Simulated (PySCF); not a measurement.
# 2-chloroaniline: a tour of settings, part 2 of 2

PySCF 2.14.0. Atoms count from 0. Earlier steps stand in the parts before.

### 4 Spin-spin couplings: HCTH407/pcSseg-1

Job settings and geometry (Å):

```
{"job": {"kind": "j", "xc": "HCTH407", "basis": "pcSseg-1", "scf": {"aux": "def2-qzvpp-jkfit", "conv": 1e-07}}, "charge": 0, "multiplicity": 1}
N      2.251512    -0.329143    -0.024050
C      0.891011    -0.158102    -0.025425
C      0.022123    -1.247189    -0.125763
C     -1.345930    -1.077159    -0.058087
C     -1.889854     0.185183     0.109932
C     -1.050637     1.282208     0.209094
C      0.316860     1.107398     0.141019
Cl     1.358310     2.497845     0.255559
H      2.605809    -1.181264    -0.423745
H      2.803647     0.498061    -0.185908
H      0.442746    -2.233567    -0.256876
H     -1.992341    -1.937899    -0.139150
H     -2.958611     0.318894     0.164074
H     -1.455322     2.274260     0.337160
```

With the program's defaults for keys left out, this is: HCTH407/pcSseg-1 indirect spin-spin coupling, non-relativistic, gas phase.

Log:

```text
final grid: 122224 points
cycle   1  E = -747.0960960978  dE =  1.177e+00  |g| = 5.645e-01  |ddm| = 4.004e+00
cycle   2  E = -746.9869695461  dE =  1.091e-01  |g| = 8.508e-01  |ddm| = 1.488e+00
cycle   3  E = -747.1675129448  dE = -1.805e-01  |g| = 2.184e-01  |ddm| = 1.021e+00
cycle   4  E = -747.1813430705  dE = -1.383e-02  |g| = 5.108e-02  |ddm| = 3.070e-01
cycle   5  E = -747.1819534276  dE = -6.104e-04  |g| = 2.069e-02  |ddm| = 8.768e-02
cycle   6  E = -747.1820533402  dE = -9.991e-05  |g| = 4.815e-03  |ddm| = 2.813e-02
cycle   7  E = -747.1820567436  dE = -3.403e-06  |g| = 2.983e-03  |ddm| = 7.823e-03
cycle   8  E = -747.1820589839  dE = -2.240e-06  |g| = 5.910e-04  |ddm| = 3.559e-03
cycle   9  E = -747.1820590618  dE = -7.793e-08  |g| = 3.204e-04  |ddm| = 9.257e-04
cycle  10  E = -747.1820590913  dE = -2.949e-08  |g| = 6.441e-05  |ddm| = 3.860e-04
converged SCF energy = -747.1820590913

Indirect spin-spin couplings (Hz)
  i      j    bonds     total        FC       PSO       DSO        SD
  0 N    1 C    1    -24.073   -26.268     2.233    -0.114     0.076
  0 N    2 C    2     -2.043    -1.860     0.143     0.003    -0.328
  0 N    3 C    3     -0.930    -0.919    -0.111     0.031     0.070
  0 N    4 C    4     -1.017    -0.731     0.065     0.029    -0.379
  0 N    5 C    3      0.126     0.122    -0.103     0.031     0.077
  0 N    6 C    2     -1.103    -0.913     0.163    -0.010    -0.343
  0 N    8 H    1    -82.443   -79.123    -2.600    -0.333    -0.387
  0 N    9 H    1    -83.146   -80.219    -2.224    -0.366    -0.336
  0 N   10 H    3     -1.491    -1.616     0.100    -0.021     0.046
  0 N   11 H    4     -0.227    -0.226    -0.142     0.131     0.010
  0 N   12 H    5      0.364     0.317    -0.093     0.140    -0.000
  0 N   13 H    4     -0.684    -0.719    -0.128     0.149     0.014
  1 C    2 C    1     82.429    87.669    -5.558     0.318         -
  1 C    3 C    2     -1.508    -1.455    -0.078     0.025         -
  1 C    4 C    3      6.870     6.634     0.206     0.030         -
  1 C    5 C    2      1.215     1.197    -0.016     0.034         -
  1 C    6 C    1     89.513    94.365    -5.235     0.383         -
  1 C    8 H    2      0.932     1.669    -0.335    -0.403         -
  1 C    9 H    2     -0.436     0.206    -0.324    -0.318         -
  1 C   10 H    2     -3.879    -2.845    -0.903    -0.131         -
  1 C   11 H    3      6.967     7.099     0.274    -0.406         -
  1 C   12 H    4     -1.860    -1.784     0.281    -0.357         -
  1 C   13 H    3      4.379     4.479     0.302    -0.402         -
  2 C    3 C    1     82.348    88.526    -6.426     0.248         -
  2 C    4 C    2     -3.199    -3.076    -0.116    -0.006         -
  2 C    5 C    3      6.767     6.616     0.135     0.016         -
  2 C    6 C    2      0.782     0.746    -0.013     0.049         -
  2 C    8 H    3      1.673     2.050    -0.470     0.093         -
  2 C    9 H    3      5.474     5.632     0.399    -0.557         -
  2 C   10 H    1    146.896   145.060     0.825     1.012         -
  2 C   11 H    2     -2.149    -0.966    -0.879    -0.304         -
  2 C   12 H    3      6.826     7.019     0.297    -0.490         -
  2 C   13 H    4     -1.913    -1.825     0.325    -0.413         -
  3 C    4 C    1     77.343    83.222    -6.119     0.239         -
  3 C    5 C    2     -3.174    -3.189     0.017    -0.001         -
  3 C    6 C    3      8.203     7.863     0.299     0.041         -
  3 C    9 H    4      1.169     1.247     0.311    -0.389         -
  3 C   10 H    2     -3.956    -2.733    -0.911    -0.311         -
  3 C   11 H    1    146.715   145.244     0.564     0.907         -
  3 C   12 H    2     -2.717    -1.563    -0.814    -0.340         -
  3 C   13 H    3      6.800     6.972     0.311    -0.483         -
  4 C    5 C    1     77.885    83.816    -6.183     0.253         -
  4 C    6 C    2     -1.480    -1.570     0.057     0.033         -
  4 C    9 H    5     -0.342    -0.188     0.161    -0.316         -
  4 C   10 H    3      6.810     7.012     0.287    -0.489         -
  4 C   11 H    2     -2.728    -1.593    -0.803    -0.332         -
  4 C   12 H    1    149.893   148.234     0.741     0.918         -
  4 C   13 H    2     -3.911    -2.824    -0.789    -0.298         -
  5 C    6 C    1     91.735    97.444    -6.034     0.326         -
  5 C    8 H    4      0.464     0.523     0.340    -0.399         -
  5 C   10 H    4     -1.875    -1.784     0.324    -0.415         -
  5 C   11 H    3      6.610     6.782     0.312    -0.483         -
  5 C   12 H    2     -1.988    -0.849    -0.845    -0.294         -
  5 C   13 H    1    150.677   149.167     0.478     1.032         -
  6 C    8 H    3      5.548     5.649     0.405    -0.506         -
  6 C    9 H    3      2.664     2.856    -0.398     0.207         -
  6 C   10 H    3      6.497     6.561     0.333    -0.397         -
  6 C   11 H    4     -2.267    -2.262     0.344    -0.349         -
  6 C   12 H    3      9.233     9.278     0.355    -0.401         -
  6 C   13 H    2     -7.049    -6.074    -0.867    -0.108         -
  8 H    9 H    2     -1.574    -2.013     5.676    -5.237         -
  8 H   10 H    4      0.268    -0.031    -1.482     1.782         -
  8 H   12 H    6     -0.191     0.030     1.079    -1.299         -
  8 H   13 H    5      0.283     0.571     1.354    -1.642         -
  9 H   10 H    4     -0.162     0.105     1.771    -2.038         -
  9 H   11 H    5      0.161     0.384     1.307    -1.530         -
  9 H   12 H    6     -0.192     0.074     1.078    -1.344         -
  9 H   13 H    5     -0.339    -0.003     0.914    -1.249         -
 10 H   11 H    3      5.479     5.684     0.099    -0.304         -
 10 H   12 H    4      0.571     0.870     1.534    -1.833         -
 11 H   12 H    3      4.939     5.147     0.228    -0.436         -
 11 H   13 H    4      0.368     0.637     1.553    -1.822         -
 12 H   13 H    3      5.719     5.844     0.176    -0.301         -
```

It took 20 s on 1 thread of Arm Neoverse V2, shared host; peak memory 0.57 GiB.

This basis has no tight s functions, so the Fermi-contact terms are rough.

Couplings of 1 Hz or more over one to four bonds, nine at most for each number, with means over like pairs (isotopes 13C, 1H, 15N):

| pair | bonds | J (Hz) | Fermi contact (Hz) | dihedral (°) |
| --- | --- | --- | --- | --- |
| C5–H13 | 1 | 150.7 | 149.2 | – |
| C4–H12 | 1 | 149.9 | 148.2 | – |
| C2–H10 | 1 | 146.9 | 145.1 | – |
| C3–H11 | 1 | 146.7 | 145.2 | – |
| C5–C6 | 1 | 91.7 | 97.4 | – |
| C1–C6 | 1 | 89.5 | 94.4 | – |
| N0–H8 | 1 | -82.8 | -79.7 | – |
| C1–C2 | 1 | 82.4 | 87.7 | – |
| C2–C3 | 1 | 82.3 | 88.5 | – |
| C6–H13 | 2 | -7.0 | -6.1 | – |
| C3–H10 | 2 | -4.0 | -2.7 | – |
| C4–H13 | 2 | -3.9 | -2.8 | – |
| C1–H10 | 2 | -3.9 | -2.8 | – |
| C2–C4 | 2 | -3.2 | -3.1 | – |
| C3–C5 | 2 | -3.2 | -3.2 | – |
| C4–H11 | 2 | -2.7 | -1.6 | – |
| C3–H12 | 2 | -2.7 | -1.6 | – |
| C2–H11 | 2 | -2.1 | -1.0 | – |
| C6–H12 | 3 | 9.2 | 9.3 | 180 |
| C3–C6 | 3 | 8.2 | 7.9 | – |
| C1–H11 | 3 | 7.0 | 7.1 | 180 |
| C1–C4 | 3 | 6.9 | 6.6 | – |
| C2–H12 | 3 | 6.8 | 7.0 | -180 |
| C4–H10 | 3 | 6.8 | 7.0 | 180 |
| C3–H13 | 3 | 6.8 | 7.0 | 180 |
| C2–C5 | 3 | 6.8 | 6.6 | – |
| C5–H11 | 3 | 6.6 | 6.8 | -180 |
| C6–H11 | 4 | -2.3 | -2.3 | – |
| C2–H13 | 4 | -1.9 | -1.8 | – |
| C5–H10 | 4 | -1.9 | -1.8 | – |
| C1–H12 | 4 | -1.9 | -1.8 | – |
| N0–C4 | 4 | -1.0 | -0.7 | – |

The spin-dipole term was solved for some atoms only; pairs without it lack that part.

The response was solved for the nuclei of C, H, N alone, so couplings that need other nuclei can be missing.

Quadrupole couplings from the field gradients of the same density:

| atom | isotope | eQq/h (MHz) | η |
| --- | --- | --- | --- |
| Cl7 | 35Cl | -72.5 | 0.05 |
| N0 | 14N | -5.275 | 0.14 |

Joined with the shifts from before (PBE0/pcSseg-1, scaled to CDCl3 for protons on carbon, raw for the others), the couplings predict the line list below for 600 MHz. Couplings to quadrupolar nuclei are left out.

¹H NMR δ 7.19 (d, J = 5.7 Hz, 1H), 6.98 (t, J = 5.2 Hz, 1H), 6.55 (dd, J = 5.7, 4.9 Hz, 1H), 6.52 (d, J = 5.5 Hz, 1H), 3.93 (br s, 2H).

### 5 Nuclear shieldings: B3LYP/Sadlej pVTZ

Same as in step 4 but for these lines:

```diff
@@ -1,2 +1,2 @@
-{"job": {"kind": "j", "xc": "HCTH407", "basis": "pcSseg-1", "scf": {"aux": "def2-qzvpp-jkfit", "conv": 1e-07}}, "charge": 0, "multiplicity": 1}
+{"job": {"kind": "nmr", "xc": "B3LYP", "basis": "Sadlej pVTZ", "pop": false}, "charge": 0, "multiplicity": 1}
 N      2.251512    -0.329143    -0.024050
```

Level: GIAO B3LYP/Sadlej pVTZ NMR shielding, non-relativistic, gas phase.

Log:

```text
coarse grid: 12928 points
cycle   1  E = -747.2020634943  dE =  1.419e+00  |g| = 4.682e-01  |ddm| = 1.867e+02
cycle   2  E = -747.1584043116  dE =  4.366e-02  |g| = 6.161e-01  |ddm| = 2.041e+01
cycle   3  E = -747.2540856308  dE = -9.568e-02  |g| = 1.249e-01  |ddm| = 9.786e+00
cycle   4  E = -747.2576253417  dE = -3.540e-03  |g| = 6.203e-02  |ddm| = 2.131e+00
cycle   5  E = -747.2586377709  dE = -1.012e-03  |g| = 1.426e-02  |ddm| = 6.253e-01
cycle   6  E = -747.2586883933  dE = -5.062e-05  |g| = 2.335e-03  |ddm| = 1.504e-01
cycle   7  E = -747.2586892669  dE = -8.735e-07  |g| = 1.243e-03  |ddm| = 4.585e-02
final grid: 122224 points
cycle   8  E = -747.2852614852  dE = -3.339e-05  |g| = 5.992e-03  |ddm| = 3.911e+00
cycle   9  E = -747.2852530156  dE =  8.470e-06  |g| = 8.158e-03  |ddm| = 4.022e-01
cycle  10  E = -747.2852707731  dE = -1.776e-05  |g| = 8.069e-04  |ddm| = 1.299e-01
cycle  11  E = -747.2852709033  dE = -1.303e-07  |g| = 3.463e-04  |ddm| = 1.142e-02
cycle  12  E = -747.2852709321  dE = -2.876e-08  |g| = 9.123e-05  |ddm| = 4.161e-03
cycle  13  E = -747.2852709343  dE = -2.173e-09  |g| = 3.877e-05  |ddm| = 1.277e-03
cycle  14  E = -747.2852709346  dE = -3.602e-10  |g| = 8.716e-06  |ddm| = 6.402e-04
converged SCF energy = -747.2852709346

GIAO shielding tensors (ppm)
atom      isotropic    diamagn.    paramagn.     s11        s22        s33       span
  0 N      189.348     315.946    -126.598    158.546    181.448    228.049     69.503
  1 C       48.680     366.497    -317.817    -30.784     24.449    152.375    183.159
  2 C       74.877     309.773    -234.896     -1.678     66.111    160.197    161.875
  3 C       61.370     256.620    -195.250    -37.059     51.230    169.939    206.998
  4 C       70.598     246.236    -175.638    -20.035     65.348    166.483    186.518
  5 C       58.284     291.847    -233.562    -30.576     52.207    153.223    183.799
  6 C       64.600     354.276    -289.676     -0.859     73.668    120.991    121.850
  7 Cl     763.374    1150.906    -387.532    583.921    725.759    980.443    396.521
  8 H       28.266      43.345     -15.079     21.553     27.379     35.867     14.314
  9 H       27.420      41.295     -13.875     18.810     30.105     33.345     14.535
 10 H       24.811      18.501       6.310     20.912     24.181     29.340      8.428
 11 H       24.331      14.751       9.580     21.153     24.553     27.288      6.135
 12 H       24.837      11.098      13.739     21.321     25.560     27.629      6.308
 13 H       23.966      18.653       5.313     19.739     22.643     29.515      9.776
```

It took 34 s on 1 thread of Arm Neoverse V2, shared host; peak memory 0.93 GiB.

In short: δ C1 144.9, C5 135.3, C3 132.2, C6 129.0, H13 8.28, H11 7.91 ppm.

### 6 NMR shieldings: WP04/3-21G

Same as in step 5 but for these lines:

```diff
@@ -1,2 +1,2 @@
-{"job": {"kind": "nmr", "xc": "B3LYP", "basis": "Sadlej pVTZ", "pop": false}, "charge": 0, "multiplicity": 1}
+{"job": {"kind": "nmr", "xc": "WP04", "basis": "3-21G", "pop": true, "scf": {"damp": 0.2}}, "charge": 0, "multiplicity": 1}
 N      2.251512    -0.329143    -0.024050
```

With the program's defaults for keys left out, this is: GIAO WP04/3-21G NMR shielding, non-relativistic, gas phase.

Log:

```text
damping 0.20 in the first 6 cycles
final grid: 122224 points
cycle   1  E = -754.3986726918  dE =  9.387e-01  |g| = 5.792e-01  |ddm| = 4.481e+00
cycle   2  E = -754.4259848849  dE = -2.731e-02  |g| = 4.729e-01  |ddm| = 1.129e+00
cycle   3  E = -754.3992353486  dE =  2.675e-02  |g| = 5.517e-01  |ddm| = 1.084e+00
cycle   4  E = -754.3203961041  dE =  7.884e-02  |g| = 7.659e-01  |ddm| = 1.543e+00
cycle   5  E = -754.1373365236  dE =  1.831e-01  |g| = 1.065e+00  |ddm| = 2.248e+00
cycle   6  E = -752.7577892016  dE =  1.380e+00  |g| = 2.448e+00  |ddm| = 4.341e+00
cycle   7  E = -740.4063168998  dE =  1.235e+01  |g| = 6.034e+00  |ddm| = 1.948e+01
cycle   8  E = -754.2515266102  dE = -1.385e+01  |g| = 8.996e-01  |ddm| = 1.855e+01
cycle   9  E = -754.3620301217  dE = -1.105e-01  |g| = 6.731e-01  |ddm| = 1.714e+00
cycle  10  E = -754.4790232036  dE = -1.170e-01  |g| = 8.678e-02  |ddm| = 8.135e-01
cycle  11  E = -754.4800423352  dE = -1.019e-03  |g| = 6.335e-02  |ddm| = 1.869e-01
cycle  12  E = -754.4810851061  dE = -1.043e-03  |g| = 1.709e-02  |ddm| = 8.979e-02
cycle  13  E = -754.4811714643  dE = -8.636e-05  |g| = 4.294e-03  |ddm| = 2.697e-02
cycle  14  E = -754.4811762392  dE = -4.775e-06  |g| = 1.312e-03  |ddm| = 6.268e-03
cycle  15  E = -754.4811766378  dE = -3.986e-07  |g| = 3.207e-04  |ddm| = 1.694e-03
cycle  16  E = -754.4811766678  dE = -3.004e-08  |g| = 9.867e-05  |ddm| = 5.652e-04
cycle  17  E = -754.4811766701  dE = -2.246e-09  |g| = 2.636e-05  |ddm| = 9.786e-05
cycle  18  E = -754.4811766703  dE = -2.042e-10  |g| = 7.719e-06  |ddm| = 4.880e-05
converged SCF energy = -754.4811766703

GIAO shielding tensors (ppm)
atom      isotropic    diamagn.    paramagn.     s11        s22        s33       span
  0 N      205.540     324.058    -118.518    177.092    198.663    240.866     63.775
  1 C       74.585     246.748    -172.163     13.585     47.404    162.766    149.181
  2 C      100.210     251.039    -150.829     31.054     94.304    175.271    144.216
  3 C       87.852     253.109    -165.257      1.176     75.378    187.002    185.826
  4 C       96.790     253.501    -156.711     17.212     88.657    184.500    167.288
  5 C       85.828     253.152    -167.324      7.556     80.001    169.928    162.372
  6 C       87.506     259.048    -171.542     35.656     96.391    130.469     94.813
  7 Cl     831.400    1144.758    -313.358    667.698    796.160   1030.343    362.645
  8 H       30.780      32.114      -1.333     23.481     28.737     40.123     16.642
  9 H       30.033      32.018      -1.985     21.122     32.140     36.836     15.714
 10 H       27.473      31.801      -4.328     23.623     28.503     30.293      6.670
 11 H       26.826      30.656      -3.830     24.108     27.895     28.475      4.367
 12 H       27.196      30.724      -3.527     24.233     28.094     29.263      5.030
 13 H       26.771      31.172      -4.400     23.039     26.741     30.535      7.496
```

Run time: 8.7 s. Hardware: 1 thread of Arm Neoverse V2, shared host; peak memory 0.55 GiB.

In short: δ C1 125.5, C5 114.3, C6 112.6, C3 112.3, H13 6.70, H11 6.65 ppm.

### 7 Run by run: NMR shifts

Shifts (ppm) of some atoms, chosen among heavy atoms and hydrogens apart, with basis size and wall time:

| run | C1 | C5 | C3 | C4 | H13 | H10 | N0 | functions | time |
| --- | --- | --- | --- | --- | --- | --- | --- | --- | --- |
| PBE0/pcSseg-1 | 148.3 | 135.7 | 133.4 | 122.1 | 7.52 | 6.81 | 75.9 | 173 | 17 s |
| B3LYP/Sadlej pVTZ | 144.9 | 135.3 | 132.2 | 123.0 | 8.28 | 7.44 | 80.5 | 254 | 34 s |
| WP04/3-21G | 125.5 | 114.3 | 112.3 | 103.3 | 6.70 | 6.00 | 50.6 | 88 | 8.7 s |

### 8 Outcome

What follows sums up all 2 parts.

```
                                                              quantity                                         value
                                ¹³C shifts against TMS (PBE0/pcSseg-1)  148.3, 135.7, 133.4, 126.5, 122.1, 117.5 ppm
¹H shifts against TMS (PBE0/pcSseg-1, means over atoms taken as alike)              7.52, 7.30, 6.84, 6.81, 3.93 ppm
                                ¹⁵N shifts against NH3 (PBE0/pcSseg-1)                                      75.9 ppm
                               ³⁵Cl shifts against HCl (PBE0/pcSseg-1)                                       169 ppm
                                       lowest singlet (PBE0/def2-SVPD)                   4.75 eV (261 nm), f = 0.058
                              brightest single state of those computed                   state 5, 6.45 eV, f = 0.296
                                                        lowest triplet                                       3.86 eV
                      largest coupling of the table (HCTH407/pcSseg-1)                      ¹J(C,H) C5–H13, 150.7 Hz
                                              range of the shift of N0                              50.6 to 80.5 ppm
```

Single values in the summary come from the first sound run of each kind (PBE0/pcSseg-1; PBE0/def2-SVPD; HCTH407/pcSseg-1), which need not be the best level. At PBE0/pcSseg-1: Shielding is most anisotropic at Cl7 (span 387 ppm, paramagnetic term -366 ppm). NICS(1)zz of -24 ppm above the planar ring from C1 marks a diatropic (aromatic) ring current. The lowest singlet, at 4.75 eV, is HOMO→LUMO 0.89, HOMO−1→LUMO+1 0.10 and is bright; of the 6 states computed, the strongest absorption comes from state 5 at 6.45 eV. The lowest triplet lies 0.89 eV below the lowest singlet (triplets in Tamm-Dancoff, singlets in full TDDFT). At PBE0/def2-SVPD, states above −ε(HOMO) (6.16 eV) lie where TDDFT describes them poorly and they hang on the basis; the brightest is among them. Of the pairs tabulated at HCTH407/pcSseg-1, C5–H13 couples most strongly (150.7 Hz; Fermi contact 149.2 Hz). Among the atoms with a shift in every run: Across the 3 runs the shift of N0 moves most, between 50.6 (WP04/3-21G) and 80.5 ppm (B3LYP/Sadlej pVTZ). Part of that comes from the computed reference. Couplings from bases without tight functions are rough.
